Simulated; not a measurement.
# C2H8AlClO3Zn2: the cost of one run

Method: PBE0-D4, def2-SVP first, then def2-TZVP; program: unnamed code, Gaussian basis.

114 further runs of the same task are left out: 114 set aside as unsound or not needed.

## 1. Where the work starts

The guess: 17 atoms, charge 0, spin multiplicity 1.

Atoms are counted from 1 here; the program's logs count them from 0.

Bond lengths: Al1–C3 2.005 Å, Al1–C4 2.037 Å, Al1–O6 1.723 Å, Al1–O10 1.856 Å, Cl2–H5 1.320 Å, Cl2–Zn9 2.368 Å, C3–H11 1.094 Å, C3–H12 1.097 Å, C3–H13 1.094 Å, C4–H14 1.090 Å, C4–H15 1.092 Å, C4–H16 1.090 Å, O6–Zn7 1.767 Å, Zn7–O8 1.763 Å, O8–Zn9 1.767 Å, Zn9–O10 1.867 Å, O10–H17 0.959 Å. Angles: C3–Al1–C4 126.1°, C3–Al1–O6 118.1°, C3–Al1–O10 104.6°, C4–Al1–O6 102.3°, C4–Al1–O10 102.2°, O6–Al1–O10 99.4°, H5–Cl2–Zn9 76.7°, Al1–C3–H11 108.2°, Al1–C3–H12 118.1°, Al1–C3–H13 111.6°, H11–C3–H12 106.2°, H11–C3–H13 105.5°, H12–C3–H13 106.5°, Al1–C4–H14 102.3°, Al1–C4–H15 118.1°, Al1–C4–H16 113.4°, H14–C4–H15 107.6°, H14–C4–H16 106.8° and more.

Geometry (Å):

```mol
C2H8AlClO3Zn2
  3D, bonds by distance, orders not assigned

 17 17  0  0  0  0  0  0  0  0999 V2000
   -0.4495    0.2121   -0.0442 Al  0  0
    2.5392   -0.8850    1.6918 Cl  0  0
   -1.6414    0.7891   -1.5491 C   0  0
   -1.0287   -0.1385    1.8770 C   0  0
    1.7329    0.1307    1.4464 H   0  0
    1.0467    1.0392    0.1693 O   0  0
    2.2498    1.4094   -1.0703 Zn  0  0
    3.0781   -0.0690   -1.5571 O   0  0
    2.0343   -1.1323   -0.6082 Zn  0  0
    0.1943   -1.4474   -0.5693 O   0  0
   -2.0489    1.7745   -1.3045 H   0  0
   -1.2016    0.8799   -2.5497 H   0  0
   -2.5092    0.1306   -1.6505 H   0  0
   -2.0987   -0.3131    1.7681 H   0  0
   -0.6043   -1.0027    2.3919 H   0  0
   -0.9164    0.7284    2.5275 H   0  0
   -0.3766   -2.1062   -0.9693 H   0  0
  1  3  8  0
  1  4  8  0
  1  6  8  0
  1 10  8  0
  2  5  8  0
  2  9  8  0
  3 11  8  0
  3 12  8  0
  3 13  8  0
  4 14  8  0
  4 15  8  0
  4 16  8  0
  6  7  8  0
  7  8  8  0
  8  9  8  0
  9 10  8  0
 10 17  8  0
M  END
```

Distances that are to change: Al1–O6 1.72 Å, Cl2–H5 1.32 Å, Al1–Cl2 3.63 Å, H5–O6 1.71 Å.

## 2. Constrained relaxation of the guess

hold/in.yaml reads:

```yaml
crystal:
  periodic: [false, false, false]
  atoms:
    - {symbol: Al, position_ang: [-0.449500, 0.212100, -0.044200]}
    - {symbol: Cl, position_ang: [2.539200, -0.885000, 1.691800]}
    - {symbol: C, position_ang: [-1.641400, 0.789100, -1.549100]}
    - {symbol: C, position_ang: [-1.028700, -0.138500, 1.877000]}
    - {symbol: H, position_ang: [1.732900, 0.130700, 1.446400]}
    - {symbol: O, position_ang: [1.046700, 1.039200, 0.169300]}
    - {symbol: Zn, position_ang: [2.249800, 1.409400, -1.070300]}
    - {symbol: O, position_ang: [3.078100, -0.069000, -1.557100]}
    - {symbol: Zn, position_ang: [2.034300, -1.132300, -0.608200]}
    - {symbol: O, position_ang: [0.194300, -1.447400, -0.569300]}
    - {symbol: H, position_ang: [-2.048900, 1.774500, -1.304500]}
    - {symbol: H, position_ang: [-1.201600, 0.879900, -2.549700]}
    - {symbol: H, position_ang: [-2.509200, 0.130600, -1.650500]}
    - {symbol: H, position_ang: [-2.098700, -0.313100, 1.768100]}
    - {symbol: H, position_ang: [-0.604300, -1.002700, 2.391900]}
    - {symbol: H, position_ang: [-0.916400, 0.728400, 2.527500]}
    - {symbol: H, position_ang: [-0.376600, -2.106200, -0.969300]}
basis:
  gaussian: {orbitals: def2-SVP}
hamiltonian: {xc: pbe0, dispersion: d4}
relax: {f_tol: 0.04, max_steps: 150, escape_saddle: false, constraints: [{distance: [0, 5]}, {distance: [1, 4]}, {distance: [0, 1]}, {distance: [4, 5]}]}
```

Started as:

```bash
dft run in.yaml --threads 4 --pin off --events-out ev --progress --plain --max-ram 66560MiB --backend cuda --devices 0, --max-vram 37GiB
```

**Question.** How long does this run take on 1 × a share of an NVIDIA H100 with 4 threads of AMD EPYC 7R13, shared host?

About 49 s.
